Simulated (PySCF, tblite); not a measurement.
**C5H16BNSi: geometry, infrared bands and NMR shifts**

What infrared bands and NMR shifts should C5H16BNSi (`B[Si](C)(C)NCCC`) show?

The runs use tblite 0.8.0 and PySCF 2.14.0, with density-fitted response routines of our own; the level of theory stands in each step. All values are computed, except where a source is named. Atoms are numbered from 0 throughout.

**1. The molecule as given**

24 atoms, charge 0, multiplicity 1; geometry from: force field or distance geometry start.

Bonds of the start (Å): B0–Si1 1.94, Si1–C2 1.88, Si1–C3 1.86, Si1–N4 1.79, N4–C5 1.43, C5–C6 1.52, C6–C7 1.53, B0–H8 1.18, B0–H9 1.18, C2–H10 1.12, C2–H11 1.11, C2–H12 1.12, C3–H13 1.12, C3–H14 1.11, C3–H15 1.10, N4–H16 1.02, C5–H17 1.11, C5–H18 1.12, C6–H19 1.11, C6–H20 1.11, C7–H21 1.11, C7–H22 1.10, C7–H23 1.10.

**2. Relaxing the molecule with GFN2-xTB**

Job settings and geometry (Å):

```
{"job": {"kind": "relax", "xc": "GFN2-xTB", "basis": "xTB"}, "charge": 0, "multiplicity": 1}
B     -1.119800     2.000800    -0.994900
Si    -1.424300     0.240500    -0.248200
C     -1.689200    -0.877400    -1.735100
C     -2.875400     0.221200     0.917000
N      0.102000    -0.234800     0.566500
C      1.167500     0.473600    -0.063000
C      2.550500     0.189500     0.502400
C      2.903800    -1.289600     0.371500
H     -1.859000     2.901300    -0.810900
H     -0.513700     2.018500    -2.009800
H     -0.920700    -0.640500    -2.515800
H     -1.601800    -1.922600    -1.374900
H     -2.679000    -0.652100    -2.208800
H     -2.689000     0.866600     1.809300
H     -3.091900    -0.822800     1.228100
H     -3.761900     0.646300     0.423500
H      0.226200    -1.237100     0.709900
H      0.962800     1.567900    -0.014200
H      1.226400     0.210500    -1.145000
H      2.696300     0.556700     1.537800
H      3.263700     0.737800    -0.145900
H      2.613700    -1.872600     1.270300
H      2.497700    -1.711300    -0.564800
H      4.003500    -1.350500     0.335900
```

The run is started by

```bash
OMP_NUM_THREADS=1 python probes_run.py task.json out
```

The driver reads the jobs from task.json and runs them one after another.

The program printed:

```text
step      E/eV     max force
  0    -672.01605    1.864
  1    -672.22667    0.788
  2    -672.31151    0.525
  3    -672.37237    0.551
  4    -672.42416    0.363
  5    -672.44859    0.324
  6    -672.47164    0.537
  7    -672.49434    0.482
  8    -672.51150    0.283
  9    -672.52555    0.229
 10    -672.53845    0.292
 11    -672.55048    0.348
 12    -672.56134    0.240
 13    -672.57083    0.225
 14    -672.58088    0.222
 15    -672.59449    0.394
 16    -672.61056    0.410
 17    -672.62503    0.282
 18    -672.63641    0.250
 19    -672.64547    0.267
 20    -672.65446    0.274
 21    -672.66382    0.227
 22    -672.67170    0.178
 23    -672.67781    0.162
 24    -672.68347    0.156
 25    -672.68940    0.164
 26    -672.69565    0.165
 27    -672.70257    0.168
 28    -672.70991    0.160
 29    -672.71641    0.153
 30    -672.72105    0.139
 31    -672.72417    0.111
 32    -672.72664    0.093
 33    -672.72882    0.097
 34    -672.73045    0.099
 35    -672.73166    0.080
 36    -672.73282    0.066
 37    -672.73461    0.077
 38    -672.73622    0.085
 39    -672.73793    0.091
 40    -672.73960    0.092
 41    -672.74161    0.093
 42    -672.74400    0.093
 43    -672.74668    0.113
 44    -672.74937    0.119
 45    -672.75217    0.124
 46    -672.75524    0.117
 47    -672.75828    0.119
 48    -672.75938    0.219
 49    -672.76194    0.093
 50    -672.76306    0.087
 51    -672.76525    0.087
 52    -672.76669    0.099
 53    -672.76900    0.107
 54    -672.77080    0.085
 55    -672.77217    0.067
 56    -672.77316    0.071
 57    -672.77395    0.071
 58    -672.77462    0.067
 59    -672.77511    0.047
 60    -672.77559    0.040
 61    -672.77588    0.047
 62    -672.77630    0.050
 63    -672.77654    0.037
 64    -672.77673    0.033
 65    -672.77689    0.035
 66    -672.77712    0.043
 67    -672.77740    0.054
 68    -672.77773    0.050
 69    -672.77811    0.044
 70    -672.77860    0.050
 71    -672.77921    0.061
 72    -672.77985    0.067
 73    -672.78038    0.063
 74    -672.78083    0.058
 75    -672.78132    0.051
 76    -672.78199    0.078
 77    -672.78281    0.093
 78    -672.78352    0.069
 79    -672.78399    0.049
 80    -672.78433    0.042
 81    -672.78465    0.041
 82    -672.78508    0.042
 83    -672.78561    0.052
 84    -672.78618    0.057
 85    -672.78673    0.051
 86    -672.78724    0.045
 87    -672.78770    0.039
 88    -672.78811    0.040
 89    -672.78847    0.038
 90    -672.78879    0.035
 91    -672.78911    0.035
 92    -672.78942    0.031
 93    -672.78969    0.032
 94    -672.78989    0.034
 95    -672.79005    0.025
 96    -672.79022    0.022
 97    -672.79041    0.024
 98    -672.79057    0.029
 99    -672.79073    0.030
100    -672.79093    0.028
101    -672.79122    0.036
102    -672.79162    0.049
103    -672.79205    0.057
104    -672.79250    0.057
105    -672.79301    0.065
106    -672.79368    0.066
107    -672.79450    0.052
108    -672.79526    0.051
109    -672.79584    0.052
110    -672.79632    0.060
111    -672.79686    0.051
112    -672.79740    0.051
113    -672.79787    0.036
114    -672.79810    0.039
115    -672.79828    0.025
116    -672.79842    0.029
117    -672.79860    0.035
118    -672.79885    0.042
119    -672.79921    0.044
120    -672.79966    0.046
121    -672.80012    0.054
122    -672.80059    0.053
123    -672.80106    0.048
124    -672.80159    0.047
125    -672.80201    0.062
126    -672.80264    0.048
127    -672.80323    0.048
128    -672.80373    0.053
129    -672.80443    0.071
130    -672.80523    0.068
131    -672.80613    0.052
132    -672.80678    0.064
133    -672.80715    0.087
134    -672.80767    0.065
135    -672.80810    0.037
136    -672.80869    0.035
137    -672.80917    0.039
138    -672.80993    0.048
139    -672.81072    0.057
140    -672.81121    0.068
141    -672.81074    0.112
142    -672.81229    0.056
143    -672.81279    0.050
144    -672.81379    0.068
145    -672.81440    0.047
146    -672.81508    0.067
147    -672.81595    0.058
148    -672.81696    0.061
149    -672.81756    0.045
150    -672.81804    0.068
151    -672.81866    0.050
152    -672.81991    0.046
153    -672.82053    0.050
154    -672.82134    0.044
155    -672.82194    0.044
156    -672.82276    0.046
157    -672.82356    0.061
158    -672.82429    0.067
159    -672.82479    0.066
160    -672.82518    0.043
161    -672.82558    0.038
162    -672.82602    0.041
163    -672.82633    0.033
164    -672.82678    0.034
165    -672.82721    0.036
166    -672.82762    0.035
167    -672.82800    0.037
168    -672.82838    0.041
169    -672.82879    0.041
170    -672.82927    0.057
171    -672.82992    0.053
172    -672.83069    0.064
173    -672.83133    0.059
174    -672.83221    0.062
175    -672.83308    0.061
176    -672.83360    0.091
177    -672.83440    0.040
178    -672.83488    0.049
179    -672.83533    0.040
180    -672.83573    0.044
181    -672.83617    0.038
182    -672.83663    0.037
183    -672.83713    0.046
184    -672.83753    0.060
185    -672.83809    0.057
186    -672.83889    0.064
187    -672.83988    0.054
188    -672.84080    0.079
189    -672.84199    0.077
190    -672.84327    0.139
191    -672.84159    0.161
192    -672.84436    0.165
193    -672.84515    0.122
194    -672.84620    0.060
195    -672.84766    0.094
196    -672.84881    0.093
197    -672.85010    0.066
198    -672.85060    0.044
199    -672.85112    0.041
200    -672.85183    0.044
201    -672.85232    0.042
202    -672.85279    0.043
203    -672.85319    0.052
204    -672.85364    0.074
205    -672.85411    0.073
206    -672.85447    0.050
207    -672.85471    0.040
208    -672.85487    0.021
209    -672.85499    0.021
210    -672.85507    0.019
211    -672.85514    0.013
212    -672.85518    0.012
213    -672.85522    0.011
214    -672.85526    0.013
215    -672.85529    0.013
216    -672.85532    0.009
```

Step by step: (not every step is listed)

```
step  energy from step 0 (eV)  largest force (eV/Å)
   0                   0.0000                1.8644
   1                  -0.2106                0.7875
   2                  -0.2955                0.5248
   3                  -0.3563                0.5507
   4                  -0.4081                0.3626
   5                  -0.4325                0.3237
   6                  -0.4556                0.5372
   7                  -0.4783                0.4820
   8                  -0.4955                0.2833
  28                  -0.6939                0.1603
  48                  -0.7433                0.2187
  68                  -0.7617                0.0497
  88                  -0.7721                0.0404
 108                  -0.7792                0.0514
 128                  -0.7877                0.0529
 148                  -0.8009                0.0614
 168                  -0.8123                0.0415
 188                  -0.8247                0.0793
 208                  -0.8388                0.0208
 211                  -0.8391                0.0135
 212                  -0.8391                0.0117
 213                  -0.8392                0.0108
 214                  -0.8392                0.0130
 215                  -0.8392                0.0127
 216                  -0.8393                0.0094
```

Distances of close pairs at the start and the end, largest changes first:

```
  bond  before (Å)  after (Å)  change (Å)
Si1–N4       1.794      1.737      -0.057
Si1–C3       1.861      1.916      +0.055
Si1–C2       1.879      1.930      +0.051
C2–H10       1.121      1.087      -0.034
C2–H12       1.120      1.086      -0.034
C3–H13       1.117      1.086      -0.031
B0–Si1       1.936      1.963      +0.027
C3–H14       1.111      1.085      -0.025
```

The final coordinates are the input of the step that follows.

**3. Harmonic vibrations with GFN2-xTB**

Job settings and geometry (Å):

```
{"job": {"kind": "ir", "xc": "GFN2-xTB", "basis": "xTB"}, "charge": 0, "multiplicity": 1}
B     -1.020078     2.187594    -0.578960
Si    -1.289862     0.247226    -0.450767
C     -2.288541    -0.317975    -2.002093
C     -2.310096    -0.345156     1.059566
N      0.145258    -0.728861    -0.384015
C      1.433344    -0.366100    -0.916168
C      2.360263     0.302076     0.110001
C      2.769727    -0.647060     1.230450
H     -1.904806     2.943003    -0.454385
H      0.019562     2.655885    -0.843227
H     -1.772870    -0.065232    -2.924478
H     -2.442909    -1.392852    -1.999940
H     -3.264985     0.156287    -2.033365
H     -1.854210    -0.049578     2.000262
H     -2.415010    -1.425518     1.068624
H     -3.308915     0.077288     1.035562
H      0.218674    -1.444231     0.321500
H      1.268127     0.321574    -1.747703
H      1.930142    -1.260586    -1.313163
H      1.842708     1.164519     0.534584
H      3.253389     0.658985    -0.407475
H      1.899514    -0.973828     1.795498
H      3.267365    -1.524989     0.822619
H      3.452476    -0.152708     1.918095
```

The program printed:

```text
mode    cm-1     km/mol
  1      16.0      0.30
  2      32.4      0.17
  3      82.9      0.21
  4     100.4      1.38
  5     102.0      0.45
  6     126.0      0.26
  7     130.9      0.42
  8     141.8      2.08
  9     152.3      1.13
 10     190.8      4.79
 11     199.5      7.86
 12     226.1     10.42
 13     283.3      4.15
 14     362.2     24.53
 15     382.6     41.00
 16     458.0      6.28
 17     593.2      3.91
 18     644.1      0.81
 19     676.6     44.77
 20     717.6     58.60
 21     728.1      7.71
 22     738.9     22.77
 23     780.3     10.18
 24     800.5     41.04
 25     815.8     56.62
 26     832.7    131.21
 27     868.6    151.37
 28     903.1      5.31
 29     931.6     23.90
 30    1049.2     36.01
 31    1096.7      3.20
 32    1113.2     10.10
 33    1168.3     87.98
 34    1197.9     22.19
 35    1214.1     24.02
 36    1257.7     13.31
 37    1329.5      2.70
 38    1341.5      1.02
 39    1358.8      2.28
 40    1368.4     30.99
 41    1378.2     59.15
 42    1411.5      2.11
 43    1479.6      0.80
 44    1483.6      0.42
 45    1491.3      0.57
 46    1496.0      0.12
 47    1502.8      0.24
 48    1503.5      1.55
 49    1505.6      0.55
 50    1509.2      1.86
 51    2641.9     70.50
 52    2666.5    129.97
 53    2893.5     68.01
 54    2970.1     26.70
 55    2976.0     62.47
 56    2984.7     38.82
 57    3026.1     49.67
 58    3028.5     59.37
 59    3031.9     20.78
 60    3032.4     43.94
 61    3036.2     29.43
 62    3039.0      6.07
 63    3039.7     26.76
 64    3043.2     64.30
 65    3054.1     40.35
 66    3462.6      5.22
```

Which atoms move in the most intense modes:

```
cm⁻¹  km/mol                                   atoms
 833   131.2  H13 16 %, H14 15 %, Si1 15 %, H11 14 %
 869   151.4                      Si1 22 %, H15 10 %
1168    88.0              C5 34 %, N4 31 %, H16 11 %
2642    70.5                        H9 57 %, H8 39 %
2666   130.0               H8 53 %, H9 36 %, B0 11 %
2894    68.0                                H18 92 %
2976    62.5            H17 61 %, H20 18 %, H19 12 %
3043    64.3                      H14 75 %, H11 16 %
```

**4. Chemical shifts: PBE0/pcSseg-1**

The job, as its differences from that of step 3:

```diff
@@ -1,2 +1,2 @@
-{"job": {"kind": "ir", "xc": "GFN2-xTB", "basis": "xTB"}, "charge": 0, "multiplicity": 1}
+{"job": {"kind": "nmr", "xc": "PBE0", "basis": "pcSseg-1"}, "charge": 0, "multiplicity": 1}
 B     -1.020078     2.187594    -0.578960
```

With the program's defaults for keys left out, this is: GIAO PBE0/pcSseg-1 NMR shielding, non-relativistic, gas phase.

The program printed:

```text
coarse grid: 19128 points
cycle   1  E = -568.5990170838  dE =  4.094e-01  |g| = 6.007e-01  |ddm| = 4.140e+00
cycle   2  E = -568.5638553210  dE =  3.516e-02  |g| = 7.179e-01  |ddm| = 1.279e+00
cycle   3  E = -568.6902777883  dE = -1.264e-01  |g| = 7.206e-02  |ddm| = 7.905e-01
cycle   4  E = -568.6913271419  dE = -1.049e-03  |g| = 3.179e-02  |ddm| = 1.077e-01
cycle   5  E = -568.6915412864  dE = -2.141e-04  |g| = 8.012e-03  |ddm| = 3.419e-02
cycle   6  E = -568.6915580228  dE = -1.674e-05  |g| = 1.274e-03  |ddm| = 9.212e-03
cycle   7  E = -568.6915584555  dE = -4.327e-07  |g| = 3.604e-04  |ddm| = 1.764e-03
final grid: 176120 points
cycle   8  E = -568.7364693385  dE = -5.565e-05  |g| = 9.923e-03  |ddm| = 3.371e-02
cycle   9  E = -568.7364618683  dE =  7.470e-06  |g| = 1.153e-02  |ddm| = 2.000e-02
cycle  10  E = -568.7364945003  dE = -3.263e-05  |g| = 9.822e-04  |ddm| = 1.094e-02
cycle  11  E = -568.7364947284  dE = -2.281e-07  |g| = 3.100e-04  |ddm| = 1.320e-03
cycle  12  E = -568.7364947471  dE = -1.871e-08  |g| = 8.188e-05  |ddm| = 3.183e-04
cycle  13  E = -568.7364947489  dE = -1.866e-09  |g| = 1.736e-05  |ddm| = 1.120e-04
cycle  14  E = -568.7364947490  dE = -8.413e-11  |g| = 3.758e-06  |ddm| = 2.608e-05
converged SCF energy = -568.7364947490

GIAO shielding tensors (ppm)
atom      isotropic    diamagn.    paramagn.     s11        s22        s33       span
  0 B      -16.445     200.492    -216.936   -146.627    -52.619    149.911    296.538
  1 Si     360.347     882.419    -522.072    318.123    354.535    408.384     90.261
  2 C      184.877     253.764     -68.887    168.319    188.407    197.905     29.586
  3 C      187.677     254.694     -67.018    175.997    189.480    197.553     21.556
  4 N      236.694     329.056     -92.362    200.330    234.777    274.974     74.644
  5 C      138.514     243.884    -105.370    117.924    141.963    155.657     37.733
  6 C      154.462     249.338     -94.876    139.042    152.883    171.460     32.419
  7 C      174.573     247.799     -73.227    159.082    176.747    187.889     28.807
  8 H       21.024      31.192     -10.168      7.382     27.085     28.605     21.224
  9 H       20.974      32.269     -11.295      6.504     27.653     28.764     22.261
 10 H       31.498      31.500      -0.002     27.000     29.916     37.578     10.577
 11 H       31.599      31.448       0.151     28.250     29.326     37.221      8.971
 12 H       32.087      29.756       2.331     27.165     29.127     39.969     12.805
 13 H       31.573      33.172      -1.599     26.981     29.620     38.119     11.139
 14 H       31.497      32.427      -0.930     27.759     29.798     36.932      9.172
 15 H       31.648      30.349       1.299     26.779     28.433     39.732     12.952
 16 H       31.321      38.270      -6.949     21.764     32.952     39.247     17.482
 17 H       28.370      32.423      -4.053     22.528     29.592     32.990     10.462
 18 H       28.907      31.245      -2.338     23.052     28.535     35.136     12.085
 19 H       30.402      33.410      -3.008     26.340     29.851     35.015      8.675
 20 H       30.226      30.594      -0.369     24.930     28.783     36.965     12.035
 21 H       30.551      32.453      -1.902     25.316     31.195     35.141      9.825
 22 H       31.176      29.425       1.750     27.303     28.424     37.800     10.497
 23 H       30.545      28.224       2.321     25.924     27.693     38.019     12.096
```

Wall time 98 s (1 thread of Arm Neoverse N1, shared host); peak memory 1.1 GiB.

Shifts follow as δ = σ(reference) − σ, with reference shieldings (ppm) from runs at the same level and on the same kind of geometry: 1H TMS 31.72, 13C TMS 186.9, 29Si TMS 349.2, 15N NH3 267.7, 11B BF3·OEt2 100.1. The references are single molecules in the gas phase, so shifts against H2O, NH3 or PH3 are not on the usual liquid scales. Atoms listed in one row are averaged.

```
                       atoms                               environment  σ (ppm)  δ (ppm)  δ scaled to CDCl3
                          C5                       sp3 CH2 bonded to N    138.5     48.4               45.3
                          C6                                   sp3 CH2    154.5     32.5               29.8
                          C7                             methyl carbon    174.6     12.4               10.1
                      C2, C3                methyl carbon bonded to Si    186.3      0.6               -1.3
                      H8, H9          hydrogen on a boron bonded to Si    21.00    10.72                  –
                    H17, H18        hydrogen on an sp3 CH2 bonded to N    28.64     3.08               3.01
                    H19, H20                    hydrogen on an sp3 CH2    30.31     1.40               1.43
               H21, H22, H23               hydrogen on a methyl carbon    30.76     0.96               1.01
                         H16    hydrogen on a nitrogen bonded to C, Si    31.32     0.40                  –
H10, H11, H12, H13, H14, H15  hydrogen on a methyl carbon bonded to Si    31.65     0.07               0.17
                          B0                   boron bonded to Si, 2 H    -16.4    116.5                  –
                         Si1               silicon bonded to 2 C, B, N    360.3    -11.2                  –
                          N4               nitrogen bonded to C, Si, H    236.7     31.0                  –
```

The scaled column applies a straight-line fit of computed shieldings to shifts measured in CDCl3 (root-mean-square error 0.16 ppm for H, 1.9 ppm for C).

Charges from the same density, by scheme (e):

```
 atoms  Mulliken    IAO  Hirshfeld  ESP fit
    B0     -0.19  -0.24       0.08     0.26
   Si1      0.87   1.03       0.36     0.86
C2, C3     -0.62  -0.71      -0.22    -0.78
    N4     -0.70  -0.67      -0.24    -0.78
    C5     -0.01  -0.13      -0.02    -0.05
    C6     -0.27  -0.26      -0.07     0.15
    C7     -0.29  -0.42      -0.12    -0.29
```

Mayer bond orders: B0–Si1 0.98, Si1–C2 0.93, Si1–C3 0.95, Si1–N4 0.95, N4–C5 0.98, C5–C6 1.02, C6–C7 1.05.

**5. Outcome**

| quantity | value |
| --- | --- |
| strongest single infrared mode (GFN2-xTB) | 869 cm⁻¹, 151 km/mol |
| zero-point energy (GFN2-xTB) | 127.5 kcal/mol |
| 13C shifts against TMS (PBE0/pcSseg-1) | 48.4, 32.5, 12.4, 0.6 ppm |
| 1H shifts against TMS (PBE0/pcSseg-1) | 10.72, 3.08, 1.40, 0.96, 0.40, 0.07 ppm |
| 11B shifts against BF3·OEt2 (PBE0/pcSseg-1) | 116.5 ppm |
| 29Si shifts against TMS (PBE0/pcSseg-1) | -11.2 ppm |
| 15N shifts against NH3 (PBE0/pcSseg-1) | 31.0 ppm |

In words: The optimisation took 216 steps and gained 0.839 eV; among the bonded pairs, Si1–N4 (with another pair as far) changed most, from 1.794 to 1.737 Å. No mode is imaginary among the 66: a minimum at this level. The strongest single mode, at 869 cm⁻¹, is spread over many atoms; the largest shares are those of Si1, H15. Unscaled tight-binding wavenumbers are off by several per cent, some by more. Its intensities can rank the bands wrongly. C5 (sp3 CH2 bonded to N) lies farthest downfield among carbon, at 48.4 ppm; deshielded by the electronegative neighbour. At PBE0/pcSseg-1: The widest tensor belongs to B0: span 297 ppm, with a paramagnetic part of -217 ppm.
